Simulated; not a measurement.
# ZrO2: the cost of one run

Method: DFT PBE, scalar-relativistic.

### 1 Starting point

The structure is tetragonal, space group P4_2/nmc (No. 137). The conventional cell has a = 3.596 Å, b = 3.596 Å, c = 5.177 Å, α = 90.00°, β = 90.00°, γ = 90.00°. Zr (site symmetry -4m2) has 8 O at 2.08 to 2.37 Å as nearest neighbours. O (site symmetry 2mm) is surrounded by 4 Zr at 2.08 to 2.37 Å.

Coordinates:

```
Zr O
1.0
     3.59610    0.00000    0.00000
     0.00000    3.59610    0.00000
     0.00000    0.00000    5.17700
Zr O
2 4
Direct
  0.00000 0.00000 0.00000
  0.50000 0.50000 0.50000
  0.00000 0.50000 0.20300
  0.00000 0.50000 0.70300
  0.50000 0.00000 0.29700
  0.50000 0.00000 0.79700
```

Atoms are numbered in the order of the input: Zr1, Zr2, O3, O4, O5, O6.

### 2 The deformed structure

Space group P4_2/nmc before, C2/c after.

### 3 All-electron LAPW

The input, input.yaml:

```yaml
crystal:
  lattice:
    - [3.5961, 0.035961, 0.035961]
    - [0.035961, 3.5961, 0.035961]
    - [0.05177, 0.05177, 5.177]
  atoms:
    - { symbol: Zr, position: [0.0, 0.0, 0.0] }
    - { symbol: Zr, position: [0.5, 0.5, 0.5] }
    - { symbol: O, position: [0.0, 0.5, 0.203] }
    - { symbol: O, position: [0.0, 0.5, 0.703] }
    - { symbol: O, position: [0.5, 0.0, 0.297] }
    - { symbol: O, position: [0.5, 0.0, 0.797] }
kpoints:
  mp_grid: { grid: [6, 6, 4] }
  band_path:
    path:
      - [0.0, 0.0, 0.0]
      - [0.4903402537, -0.4903402537, 0.0]
      - [-0.4903402537, -0.5096597463, 0.0]
      - [-0.5, -0.5, 0.0]
      - [0.0, 0.0, 0.0]
      - [-0.5, -0.5, -0.5]
      - [-0.4836303033, -0.5163696967, -0.5]
      - [0.4836303033, -0.4836303033, -0.5]
      - [0.0, 0.0, -0.5]
    npoints: 5
scf:
  occupations: { method: fermi_dirac, width: 0.01 }
hamiltonian:
  xc: pbe
  pseudopotentials: { kind: all_electron, lapw: { basis_error: 0.0005 } }
output:
  forces: true
  stress: true
  eigenvalues: true
```

The run is started by

```bash
$ dft run input.yaml --threads 2 --pin off --max-ram 6144MiB --backend cpu --events-out ev --progress --plain --runs-dir out
```

What time and memory should one allow on 2 threads of Intel Xeon Platinum 8488C (Sapphire Rapids), shared host?

About 35 s, with a peak of 0.75 GiB.
